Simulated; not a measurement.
**TaTiNi3: a trial structure relaxed**

Where does this trial cell of TaTiNi3 go when cell and atoms are let free?

Method: DFT PBE, scalar-relativistic, plane waves, PAW.

3 further runs of the same task are left out: 2 that didn't finish, 1 set aside as unsound or not needed.

## (1) The system as given

It takes space group Pm-3m (No. 221, cubic). Conventional cell: a = 3.802 Å, b = 3.802 Å, c = 3.802 Å, α = 90.00°, β = 90.00°, γ = 90.00°. Ti (site symmetry m-3m) is surrounded by 6 Ni at 1.90 Å. Ta (site symmetry m-3m) has 12 Ni at 2.69 Å as nearest neighbours. Ni (site symmetry 4/mmm) has 2 Ti at 1.90 Å as nearest neighbours.

Coordinates:

```cif
data_structure
_symmetry_space_group_name_H-M 'P 1'
_symmetry_Int_Tables_number 1
_cell_length_a 3.8018
_cell_length_b 3.8018
_cell_length_c 3.8018
_cell_angle_alpha 90.000
_cell_angle_beta 90.000
_cell_angle_gamma 90.000
_cell_volume 54.95
loop_
_atom_site_label
_atom_site_type_symbol
_atom_site_fract_x
_atom_site_fract_y
_atom_site_fract_z
_atom_site_occupancy
Ti1 Ti 0.00000 0.00000 0.00000 1
Ta1 Ta 0.50000 0.50000 0.50000 1
Ni1 Ni 0.50000 0.00000 0.00000 1
Ni2 Ni 0.00000 0.50000 0.00000 1
Ni3 Ni 0.00000 0.00000 0.50000 1
```

The cell is invented: species swapped into a database cell of DyRu3C (Pm-3m, No. 221), with Ta on the Dy sites, Ni on the Ru sites and Ti on the C sites. Lengths come from tabulated atomic sizes and are only a guess.

## (2) The guess as it stands, on a coarse mesh

input.yaml reads:

```yaml
crystal:
  lattice:
    - [3.80180389, 0.0, 0.0]
    - [0.0, 3.80180389, 0.0]
    - [0.0, 0.0, 3.80180389]
  atoms:
    - { symbol: Ti, position: [0.0, 0.0, 0.0] }
    - { symbol: Ta, position: [0.5, 0.5, 0.5] }
    - { symbol: Ni, position: [0.5, 0.0, 0.0], spin: 2.0 }
    - { symbol: Ni, position: [0.0, 0.5, 0.0], spin: -2.0 }
    - { symbol: Ni, position: [0.0, 0.0, 0.5], spin: -2.0 }
basis:
  ecutwfc: 420
kpoints:
  mp_grid: { grid: [4, 4, 4] }
hamiltonian:
  xc: pbe
scf:
  occupations: { method: gaussian, width: 0.1 }
  lower_state_search: "off"
output:
  forces: true
  stress: true
  eigenvalues: true
  populations: true
magnetization:
  spin_polarized: true
```

Command:

```
$ dft run input.yaml --threads 1 --pin off --max-ram 2560MiB --backend cpu --events-out ev --progress --plain --runs-dir out
```

Standard output, shortened:

```text
[...]
SCF converged after 22 iterations
Magnetization: -0.3139 μB (39.3431 up, 39.6569 down)
Absolute magnetization: 0.3174 μB (∫|ρ↑−ρ↓|, with the PAW one-centre terms)
Spin contamination: 0.0005 ħ² per cell (⟨S²⟩ above its minimum at these occupations)
Per-site moments (μB) at R_I (Å): [(0.001316035887313968, 0.7841220523125), (-0.1139085088749588, 1.108916040936163), (-0.03435605052778053, 0.7841220523125), (-0.03435614149100468, 0.7841220523125), (-0.034356141491005035, 0.7841220523125)]
Free energy (F): -29942.203938 eV
[...]
E sigma→0 (E₀):  -29942.183457 eV
Entropy (-TS):   -0.040960 eV (-8.192 meV/atom)
Fermi energy:    22.499866 eV
[...]
--- Forces (eV/Å), atoms counted from 1 ---
  atom   1  Ti     0.00000000     0.00000000     0.00000000
  atom   2  Ta    -0.00000000     0.00000000     0.00000000
  atom   3  Ni     0.00000000     0.00000000     0.00000000
  atom   4  Ni     0.00000000    -0.00000000     0.00000000
  atom   5  Ni     0.00000000     0.00000000     0.00000000
[...]
--- Stress (GPa, compression-positive) ---
       94.134420       0.000000       0.000000
        0.000000      94.134481       0.000000
        0.000000       0.000000      94.134481
  P = ⅓ Tr σ = 94.1345 GPa (941.345 kbar)
--- Band table (eV; the first three rows and the last of 36) ---
[...]
--- Löwdin populations: 5 sites ---
  site symbol       q [e]    m [muB]
     0     Ti     12.0718    -0.0021
     1     Ta     13.0615    -0.2021
     2     Ni     17.7347    -0.0288
     3     Ni     17.7347    -0.0288
     4     Ni     17.7347    -0.0288
  spilling = 0.008386 (of n_electrons = 79.000000)
```

It took 14 s on 1 thread of Arm Neoverse V2, shared host; peak memory 0.41 GiB.

Site by site:

```csv
atom,moment in the atom's sphere (μB),Löwdin electrons
Ti1,0.00,12.07
Ta2,-0.11,13.06
Ni3,-0.03,17.73
Ni4,-0.03,17.73
Ni5,-0.03,17.73
```

The Löwdin counts miss 0.66 of the 79 electrons, which the atomic orbitals do not span, so they are no charges.

The probe gives pressure 94.1 GPa, largest force 0.00 eV/Å, gap on this mesh none (metal). A cheap, loose relaxation comes first.

## (3) A loose first relaxation

Changes to input.yaml since step 2:

```diff
@@ -27 +27,6 @@
   spin_polarized: true
+relax:
+  adjacent_minimum: "off"
+  f_tol: 0.04
+  max_steps: 70
+  cell: { stress_tol: 0.4 }
```

Command:

```
$ dft run input.yaml --threads 1 --pin off --max-ram 2560MiB --backend cpu --events-out ev --progress --plain --runs-dir out
```

Standard output:

```text
Warning: RAYON_NUM_THREADS=1 ignored (pool sized by the plan → 1); use --threads N
Engine: dft, aarch64-unknown-linux-gnu
Pseudopotentials: kind: paw
Pseudopotential: Ti, paw, valence charge 12, recommended cutoff 420 eV (normal), Ti.paw
Pseudopotential: Ta, paw, valence charge 13, recommended cutoff 420 eV (normal), Ta.paw
Pseudopotential: Ni, paw, valence charge 18, recommended cutoff 420 eV (normal), Ni.paw
Functional definition: PBE
  parameter kappa = 0.804
  parameter beta = 0.06672455060314922
  exchange = pbe_x(kappa = kappa, mu = beta*pi^2/3)
  correlation = pbe_c(beta = beta)
Crystal: 5 atoms, lattice volume = 54.950 Å³
Basis set: ecut = 420 eV, 1045 PW (Γ), exchange–correlation on 54×54×54 points (8 copies of the dense FFT grid, shifted against one another)
Bands: 51, of which v1, the nominal top of the filled ones, is band 40 counted from 1 (39 counted from 0)
Symmetry: 16 space group operations
Space group: P4/mmm (ITA 123), of the structure as read, at distance tolerance 3.8e-5 Å
Magnetic group: BNS 123.339 (UNI 999), of the structure as read, at distance tolerance 3.8e-5 Å
k-points: 18 of 64
Non-local potential: Ti, projectors of the file, l = 0: 3, l = 1: 2, l = 2: 3, l = 3: 1
Non-local potential: Ta, projectors of the file, l = 0: 3, l = 1: 2, l = 2: 2, l = 3: 1
Non-local potential: Ni, projectors of the file, l = 0: 3, l = 1: 2, l = 2: 3, l = 3: 1
PAW form: soft (Blöchl's): semilocal exchange-correlation on the pseudo side does not see the compensation charge
PAW one-centre angular grid: Ti, 590 points (default); XC on 64 Gauss nodes
PAW one-centre angular grid: Ta, 590 points (default); XC on 64 Gauss nodes
PAW one-centre angular grid: Ni, 590 points (default); XC on 64 Gauss nodes
Initial density: superposition of atomic densities (chi_scale 0.1, normalization cell)
Starting moments: Σ|m| = 6 μB on 3 of 5 sites
Initial wavefunctions: pseudopotential atomic-orbital guess
Functional: x = pbe(κ = 0.804, μ = 0.2195149727645171), c = pbe(β = 0.06672455060314922)
SCF iter   1: F=—  HF=-29944.796987 eV  |F-HF|=—  |Δ(HF+E_count)|=         —  Δρ=2.00e-1 (↑2.00e-1 ↓1.74e-1)  dr2=3.31e1  dr2_m=1.38e1  M=-0.749 μB ∫|m|=1.509 μB  β_m=0.30  ethr=3.10e-3  ⟨swp⟩=5.6  Hψ=5876  notcnv=0  defer=23
preconditioner: auto → Kerker (q_TF=auto, 2.898 Å⁻¹)  [metal: Δε(μ)=0.063 eV  Ē_g=15.265 eV  σ=0.100 eV  W_gap=0.32  n_scr=26 (ndim 8)  ℏωp=35.8 eV  f_vac=0.000  D(μ)=5.21/eV (n_scr^D=80)]
spin=Collinear: Kerker preconditioning applied to the charge; magnetization (m = ρ↑ − ρ↓) channel mixes plain (no charge-response kernel on spin).
SCF iter   2: F=—  HF=-29941.521948 eV  |F-HF|=—  |Δ(HF+E_count)|=    3.28e0  Δρ=1.64e-1 (↑1.64e-1 ↓1.56e-1)  dr2=6.41e0  dr2_m=1.24e1  M=-0.726 μB ∫|m|=1.743 μB  β_m=0.30  ethr=3.10e-3  ⟨swp⟩=3.0  Hψ=3327  notcnv=0  defer=124
SCF iter   3: F=—  HF=-29940.646402 eV  |F-HF|=—  |Δ(HF+E_count)|=   8.76e-1  Δρ=1.58e-1 (↑1.56e-1 ↓1.58e-1)  dr2=1.12e0  dr2_m=1.22e1  M=-0.820 μB ∫|m|=1.906 μB  β_m=0.30  ethr=3.10e-3  ⟨swp⟩=3.0  Hψ=2792  notcnv=0  defer=112
SCF iter   4: F=—  HF=-29941.142378 eV  |F-HF|=—  |Δ(HF+E_count)|=   4.96e-1  Δρ=1.22e-1 (↑1.22e-1 ↓1.15e-1)  dr2=2.16e-1  dr2_m=7.02e0  M=-0.728 μB ∫|m|=1.698 μB  β_m=0.30  ethr=1.42e-3  ⟨swp⟩=2.9  Hψ=2664  notcnv=0  defer=100
Mixer restart at iter 4: flushing history
spin-set hold released at iteration 4 (the charge has settled, or the pull on large starting moments outlasts its swing): the magnetisation degrees of freedom join the quasi-Newton model from the next iteration; the mixer history was flushed
SCF iter   5: F=—  HF=-29941.541929 eV  |F-HF|=—  |Δ(HF+E_count)|=   4.00e-1  Δρ=9.63e-2 (↑9.15e-2 ↓9.63e-2)  dr2=1.85e-1  dr2_m=4.41e0  M=-0.690 μB ∫|m|=1.453 μB  β_m=0.63  ethr=2.74e-4  ⟨swp⟩=2.1  Hψ=2602  notcnv=0  defer=100
SCF iter   6: F=—  HF=-29943.755222 eV  |F-HF|=—  |Δ(HF+E_count)|=    2.21e0  Δρ=1.28e-1 (↑1.28e-1 ↓1.15e-1)  dr2=2.40e1  dr2_m=1.20e-1  M=-0.344 μB ∫|m|=0.517 μB  β_m=0.35  ethr=2.34e-4  ⟨swp⟩=3.8  Hψ=4373  notcnv=0  defer=100  recentre
SCF iter   7: F=—  HF=-29942.184487 eV  |F-HF|=—  |Δ(HF+E_count)|=    1.57e0  Δρ=2.42e-2 (↑7.94e-3 ↓2.42e-2)  dr2=1.11e-1  dr2_m=1.27e-1  M=-0.476 μB ∫|m|=0.627 μB  β_m=0.37  ethr=2.34e-4  ⟨swp⟩=3.6  Hψ=4604  notcnv=0  defer=108
SCF iter   8: F=—  HF=-29942.194496 eV  |F-HF|=—  |Δ(HF+E_count)|=   1.00e-2  Δρ=4.11e-3 (↑3.92e-3 ↓4.11e-3)  dr2=4.19e-3  dr2_m=6.85e-3  M=-0.421 μB ∫|m|=0.461 μB  β_m=0.46  ethr=1.40e-4  ⟨swp⟩=2.1  Hψ=2570  notcnv=0  defer=100
SCF iter   9: F=—  HF=-29942.199538 eV  |F-HF|=—  |Δ(HF+E_count)|=   5.04e-3  Δρ=3.67e-3 (↑2.31e-3 ↓3.67e-3)  dr2=6.61e-3  dr2_m=2.80e-3  M=-0.413 μB ∫|m|=0.439 μB  β_m=0.71  ethr=5.31e-6  ⟨swp⟩=2.0  Hψ=2764  notcnv=0  defer=100
SCF iter  10: F=—  HF=-29942.203999 eV  |F-HF|=—  |Δ(HF+E_count)|=   4.46e-3  Δρ=1.10e-3 (↑7.85e-4 ↓1.10e-3)  dr2=1.09e-3  dr2_m=1.06e-4  M=-0.394 μB ∫|m|=0.400 μB  β_m=0.86  ethr=5.31e-6  ⟨swp⟩=2.0  Hψ=2684  notcnv=0  defer=100
SCF iter  11: F=—  HF=-29942.204235 eV  |F-HF|=—  |Δ(HF+E_count)|=   2.36e-4  Δρ=1.02e-3 (↑1.02e-3 ↓6.36e-4)  dr2=1.05e-3  dr2_m=4.57e-5  M=-0.388 μB ∫|m|=0.394 μB  β_m=0.91  ethr=1.38e-6  ⟨swp⟩=1.7  Hψ=1982  notcnv=0  defer=100
SCF iter  12: F=—  HF=-29942.204217 eV  |F-HF|=—  |Δ(HF+E_count)|=   1.77e-5  Δρ=3.25e-4 (↑1.44e-4 ↓3.25e-4)  dr2=3.66e-5  dr2_m=2.03e-5  M=-0.379 μB ∫|m|=0.384 μB  β_m=0.92  ethr=1.34e-6  ⟨swp⟩=2.0  Hψ=2117  notcnv=0  defer=100
SCF iter  13: F=—  HF=-29942.203910 eV  |F-HF|=—  |Δ(HF+E_count)|=   3.07e-4  Δρ=2.47e-4 (↑1.26e-4 ↓2.47e-4)  dr2=3.55e-5  dr2_m=8.04e-6  M=-0.373 μB ∫|m|=0.378 μB  β_m=0.96  ethr=4.63e-8  ⟨swp⟩=2.0  Hψ=2494  notcnv=0  defer=100
SCF iter  14: F=—  HF=-29942.203917 eV  |F-HF|=—  |Δ(HF+E_count)|=   6.88e-6  Δρ=1.90e-4 (↑1.09e-4 ↓1.90e-4)  dr2=2.30e-5  dr2_m=5.02e-6  M=-0.366 μB ∫|m|=0.371 μB  β_m=0.98  ethr=4.49e-8  ⟨swp⟩=2.1  Hψ=2365  notcnv=0  defer=100
SCF iter  15: F=—  HF=-29942.203931 eV  |F-HF|=—  |Δ(HF+E_count)|=   1.37e-5  Δρ=1.96e-4 (↑1.96e-4 ↓1.64e-4)  dr2=4.21e-5  dr2_m=2.97e-6  M=-0.350 μB ∫|m|=0.354 μB  β_m=0.99  ethr=2.91e-8  ⟨swp⟩=2.0  Hψ=2656  notcnv=0  defer=100
SCF iter  16: F=—  HF=-29942.203939 eV  |F-HF|=—  |Δ(HF+E_count)|=   7.84e-6  Δρ=1.11e-4 (↑1.11e-4 ↓1.02e-4)  dr2=1.91e-5  dr2_m=3.82e-7  M=-0.320 μB ∫|m|=0.324 μB  β_m=0.98  ethr=2.91e-8  ⟨swp⟩=2.1  Hψ=3067  notcnv=0  defer=100
SCF iter  17: F=—  HF=-29942.203938 eV  |F-HF|=—  |Δ(HF+E_count)|=   6.50e-7  Δρ=5.71e-5 (↑5.02e-5 ↓5.71e-5)  dr2=4.75e-6  dr2_m=3.18e-8  M=-0.315 μB ∫|m|=0.319 μB  β_m=0.87  ethr=2.42e-8  ⟨swp⟩=1.1  Hψ=1751  notcnv=0  defer=100
iter 18 did not close the SCF: its close was put off for a magnetic moment that had not settled (scf_convergence_deferred on its scf_iter line)
SCF iter  18: F=-29942.203938 eV  HF=-29942.203938 eV  |F-HF|=7.85e-8  |Δ(HF+E_count)|=   3.99e-7  Δρ=7.10e-6 (↑6.06e-6 ↓7.10e-6)  dr2=8.56e-8  dr2_m=4.64e-9  M=-0.313 μB ∫|m|=0.317 μB  β_m=0.93  ethr=1.27e-10  ⟨swp⟩=10.7  Hψ=9089  notcnv=0
iter 19 did not close the SCF: its close was put off for a magnetic moment that had not settled (scf_convergence_deferred on its scf_iter line)
SCF iter  19: F=-29942.203938 eV  HF=-29942.203938 eV  |F-HF|=2.98e-8  |Δ(HF+E_count)|=   4.23e-9  Δρ=4.51e-6 (↑4.45e-6 ↓4.51e-6)  dr2=2.97e-8  dr2_m=4.77e-10  M=-0.313 μB ∫|m|=0.317 μB  β_m=0.89  ethr=1.08e-10  ⟨swp⟩=2.4  Hψ=5836  notcnv=0
iter 20 did not close the SCF: its close was put off for a magnetic moment that had not settled (scf_convergence_deferred on its scf_iter line)
SCF iter  20: F=-29942.203938 eV  HF=-29942.203938 eV  |F-HF|=3.38e-8  |Δ(HF+E_count)|=   2.22e-9  Δρ=4.52e-6 (↑4.47e-6 ↓4.52e-6)  dr2=3.34e-8  dr2_m=2.10e-10  M=-0.313 μB ∫|m|=0.317 μB  β_m=0.64  ethr=3.76e-11  ⟨swp⟩=2.1  Hψ=5744  notcnv=0
iter 21 did not close the SCF: its close was put off for a magnetic moment that had not settled (scf_convergence_deferred on its scf_iter line)
SCF iter  21: F=-29942.203938 eV  HF=-29942.203938 eV  |F-HF|=1.23e-8  |Δ(HF+E_count)|=  8.51e-10  Δρ=2.75e-6 (↑2.70e-6 ↓2.75e-6)  dr2=1.21e-8  dr2_m=9.79e-11  M=-0.314 μB ∫|m|=0.317 μB  β_m=0.82  ethr=3.76e-11  ⟨swp⟩=2.2  Hψ=4405  notcnv=0
SCF iter  22: F=-29942.203938 eV  HF=-29942.203938 eV  |F-HF|=5.31e-10  |Δ(HF+E_count)|=  3.27e-10  Δρ=5.87e-7 (↑5.48e-7 ↓5.87e-7)  dr2=5.16e-10  dr2_m=8.50e-12  M=-0.314 μB ∫|m|=0.317 μB  ethr=1.54e-11  ⟨swp⟩=1.8  Hψ=4573  notcnv=0
SCF 1 converged in 22 iterations: F = -29942.203938 eV  dr2 = 5.16e-10
relax step   1: F+E_penalty+E_count = -29942.20393761 eV  Δ(F+E_penalty+E_count) = +0.000e0 eV  max|allowed force component| = 1.373e-29 eV/Å  Δτ_max = 0.0000 Å  P = +94.134 GPa  Ω = 54.950 Å³  (22 SCF iters, dr2 threshold 1.00e-7 eV, accepted)
[... from here on, the SCF cycles and remarks between the steps are left out ...]
relax step   2: F+E_penalty+E_count = -29945.53776471 eV  Δ(F+E_penalty+E_count) = -3.334e0 eV  max|allowed force component| = 9.466e-30 eV/Å  Δτ_max = 0.0000 Å  P = +38.782 GPa  Ω = 63.385 Å³  energy of the carried Pulay correction = -9.988e-3 eV  (14 SCF iters, dr2 threshold 5.00e-7 eV, accepted)
relax step   3: F+E_penalty+E_count = -29946.65213225 eV  Δ(F+E_penalty+E_count) = -1.114e0 eV  max|allowed force component| = 3.424e-29 eV/Å  Δτ_max = 0.0000 Å  P = +10.664 GPa  Ω = 70.995 Å³  energy of the carried Pulay correction = -1.786e-2 eV  (16 SCF iters, dr2 threshold 5.00e-7 eV, accepted)
relax step   4: F+E_penalty+E_count = -29946.77522035 eV  Δ(F+E_penalty+E_count) = -1.231e-1 eV  max|allowed force component| = 2.367e-29 eV/Å  Δτ_max = 0.0000 Å  P = +1.548 GPa  Ω = 74.377 Å³  energy of the carried Pulay correction = -2.107e-2 eV  (15 SCF iters, dr2 threshold 5.00e-7 eV, accepted)
relax step   5: F+E_penalty+E_count = -29946.77768877 eV  Δ(F+E_penalty+E_count) = -2.468e-3 eV  max|allowed force component| = 3.503e-29 eV/Å  Δτ_max = 0.0000 Å  P = +0.057 GPa  Ω = 74.984 Å³  energy of the carried Pulay correction = -2.163e-2 eV  (13 SCF iters, dr2 threshold 5.00e-7 eV, accepted)
relax step   6: F+E_penalty+E_count = -29946.89396792 eV  Δ(F+E_penalty+E_count) = -1.163e-1 eV  max|allowed force component| = 3.171e-29 eV/Å  Δτ_max = 0.0000 Å  P = +3.161 GPa  Ω = 74.984 Å³  stress off target by 3.16e0 GPa  SCF on the basis re-selected at this cell (its energy is not comparable with the rows above)  (14 SCF iters)
relax step   7: F+E_penalty+E_count = -29946.90906385 eV  Δ(F+E_penalty+E_count) = -1.510e-2 eV  max|allowed force component| = 4.544e-29 eV/Å  Δτ_max = 0.0000 Å  P = +0.726 GPa  Ω = 76.288 Å³  energy of the carried Pulay correction = -5.639e-4 eV  (12 SCF iters, dr2 threshold 5.00e-7 eV, accepted)
relax step   8: F+E_penalty+E_count = -29946.90980025 eV  Δ(F+E_penalty+E_count) = -7.364e-4 eV  max|allowed force component| = 4.544e-29 eV/Å  Δτ_max = 0.0000 Å  P = +0.043 GPa  Ω = 76.677 Å³  energy of the carried Pulay correction = -7.579e-4 eV  (11 SCF iters, dr2 threshold 5.00e-7 eV, accepted)
relax step   9: F+E_penalty+E_count = -29946.91041215 eV  Δ(F+E_penalty+E_count) = -6.119e-4 eV  max|allowed force component| = 4.071e-29 eV/Å  Δτ_max = 0.0000 Å  P = +0.011 GPa  Ω = 76.677 Å³  stress off target by 1.14e-2 GPa  SCF on the basis re-selected at this cell (its energy is not comparable with the rows above)  (8 SCF iters)
basis re-selected at this cell: Δ(F+E_penalty+E_count) = -6.119e-4 eV, ΔP = -0.032 GPa vs the last step (what re-selecting the basis moved, of the pressure what is left beyond the Pulay correction that the steps carried, after the strain that the cell walked since its last selection, with what the two solves' SCF thresholds leave and, on support functions, any second-order correction that the steps lacked; it is no measure of the basis error at this ecutwfc). This SCF's stress stands 1.14e-2 GPa from its target on what of the cell is left free (relax.cell.stress_tol is 4.00e-1 GPa) and its largest allowed force component is 4.07e-29 eV/Å (relax.f_tol is 4.00e-2 eV/Å): within both
SCF converged after 8 iterations
Magnetization: -1.1129 μB (38.9436 up, 40.0564 down)
Absolute magnetization: 1.2045 μB (∫|ρ↑−ρ↓|, with the PAW one-centre terms)
Spin contamination: 0.0149 ħ² per cell (⟨S²⟩ above its minimum at these occupations)
Per-site moments (μB) at R_I (Å): [(0.03254808141460648, 0.8762258433991076), (-0.524584902732944, 1.239170832492684), (-0.11843641149223162, 0.8762258433991076), (-0.11843795932725983, 0.8762263540091307), (-0.11843795932725996, 0.8762263540091307)]
Free energy (F): -29946.910412 eV
Harris-Foulkes:  -29946.910412 eV  (|F-HF|=2.55e-11)
Internal energy: -29946.873763 eV  (E = F + TS)
E sigma→0 (E₀):  -29946.892088 eV
Entropy (-TS):   -0.036649 eV (-7.330 meV/atom)
Fermi energy:    15.075826 eV
--- Per-component energies (eV) ---
  E_band       = -1345.651191
  E_kinetic    = 1491.633852
  E_local      = -14452.340970  (includes V_loc(G=0)·N_el)
  E_nonlocal   = 1943.149401
  E_hartree    = 6104.636800
  E_xc         = -566.919834
  E_vxc        = -649.500181  (∫ρ·V_xc dr)
  E_paw        = -14348.262757  (= ΣΔE_a)
  E_vpaw       = -1887.870281  (= ΣTr[D̂ρ^β])
  E_aug_tail   = 0.001824  (compensation charges beyond the density's cutoff)
  E_ewald      = -10118.772078
  E_smearing   = -0.036649  (= −TS)
  E_closure    = -0.000000  (closes the sum)
  Σ components = -29946.910412   (vs F -29946.910412, Δ=0.00e0)
--- Forces (eV/Å), atoms counted from 1 ---
  atom   1  Ti    -0.00000000     0.00000000     0.00000000
  atom   2  Ta    -0.00000000    -0.00000000    -0.00000000
  atom   3  Ni    -0.00000000     0.00000000     0.00000000
  atom   4  Ni    -0.00000000     0.00000000    -0.00000000
  atom   5  Ni    -0.00000000     0.00000000     0.00000000
  max |Σ_I F_I| component: 7.89e-29 eV/Å
--- Stress (GPa, compression-positive) ---
        0.011394       0.000000       0.000000
        0.000000       0.011316       0.000000
        0.000000       0.000000       0.011316
  P = ⅓ Tr σ = 0.0113 GPa (0.113 kbar)
--- Band table (eV; the first three rows and the last of 36) ---
  k-point 0 ↑: bands = ["-88.3197", "-88.3155", "-88.3155", "-53.7922", "-49.2146", "-49.2146", "-49.2146", "-48.5078", "-48.5078", "-48.5078", "-48.5056", "-48.5056", "-48.5056", "-42.0394", "-20.0863", "-20.0863", "-20.0863", "-18.4165", "-18.4165", "-18.4165", "7.5320", "10.6860", "10.6860", "10.6860", "10.7216", "10.7216", "11.7189", "11.7405", "11.7405", "13.1035", "13.1035", "13.1035", "13.6339", "13.6339", "13.6339", "14.1634", "15.1146", "15.1146", "16.0627", "16.0627", "16.0628", "17.0576", "17.0577", "17.0577", "17.7456", "17.7456", "17.8445", "17.8445", "17.8445", "21.2043", "22.9693"]
[... 3 lines left out ...]
--- Relaxed structure (7 steps of the walk, 7 accepted, 2 SCFs on fresh bases) ---
  F+E_penalty+E_count = -29946.91041215 eV   max|allowed force component| = 4.071e-29 eV/Å   (the final SCF, on the basis selected at the relaxed cell)
  cell:  # Å, volume = 76.6773 Å³
    - [4.2483677255714305, 1.0881504185787883e-32, 0.0]
    - [1.0881504185787883e-32, 4.248370201256392, 0.0]
    - [0.0, 0.0, 4.248370201256392]
  atoms:
    - { symbol: Ti, position: [-3.1669179254528243e-37, 1.0870096003583199e-41, 0.0] }
    - { symbol: Ta, position: [0.5, 0.5000000000000001, 0.5000000000000001] }
    - { symbol: Ni, position: [0.5, -1.2077884176877862e-42, 0.0] }
    - { symbol: Ni, position: [-3.4828367333936275e-36, 0.5000000000000001, 0.0] }
    - { symbol: Ni, position: [1.2663806778787806e-36, -1.9324615117481239e-41, 0.5000000000000001] }
--- Löwdin populations: 5 sites ---
  site symbol       q [e]    m [muB]
     0     Ti     11.9203     0.0514
     1     Ta     12.8470    -0.8041
     2     Ni     17.8138    -0.1020
     3     Ni     17.8138    -0.1020
     4     Ni     17.8138    -0.1020
  spilling = 0.010018 (of n_electrons = 79.000000)
```

Wall time 90 s (1 thread of Arm Neoverse V2, shared host); peak memory 0.46 GiB.

The steps of the relaxation:

| step | energy from step 1 (eV/cell) | largest force component (eV/Å) | pressure (GPa) | volume (Å³) |
| --- | --- | --- | --- | --- |
| 1 | 0.0000 | 0.0000 | 94.13 | 54.95 |
| 2 | -3.3338 | 0.0000 | 38.78 | 63.38 |
| 3 | -4.4482 | 0.0000 | 10.66 | 70.99 |
| 4 | -4.5713 | 0.0000 | 1.55 | 74.38 |
| 5 | -4.5738 | 0.0000 | 0.06 | 74.98 |
| 6 | -4.6900 | 0.0000 | 3.16 | 74.98 |
| 7 | -4.7051 | 0.0000 | 0.73 | 76.29 |
| 8 | -4.7059 | 0.0000 | 0.04 | 76.68 |
| 9 | -4.7065 | 0.0000 | 0.01 | 76.68 |

Step 1 is the start. Steps 6, 9 each repeat the geometry before them on a plane-wave basis chosen anew, so the energy can jump there without any move.

|  | before | after | change |
| --- | --- | --- | --- |
| a (Å) | 3.802 | 4.248 | +11.7 % |
| b (Å) | 3.802 | 4.248 | +11.7 % |
| c (Å) | 3.802 | 4.248 | +11.7 % |
| volume (Å³/atom) | 10.99 | 15.34 | +39.5 % |
| shortest distance (Å) | 1.901 | 2.124 | +11.7 % |
| space group (0.01 Å) | Pm-3m | Pm-3m | same |

Site by site:

```csv
atom,moment in the atom's sphere (μB),Löwdin electrons
Ti1,0.03,11.92
Ta2,-0.52,12.85
Ni3,-0.12,17.81
Ni4,-0.12,17.81
Ni5,-0.12,17.81
```

The Löwdin counts miss 0.79 of the 79 electrons, which the atomic orbitals do not span, so they are no charges.

(Part 1 of 2 ends here.)
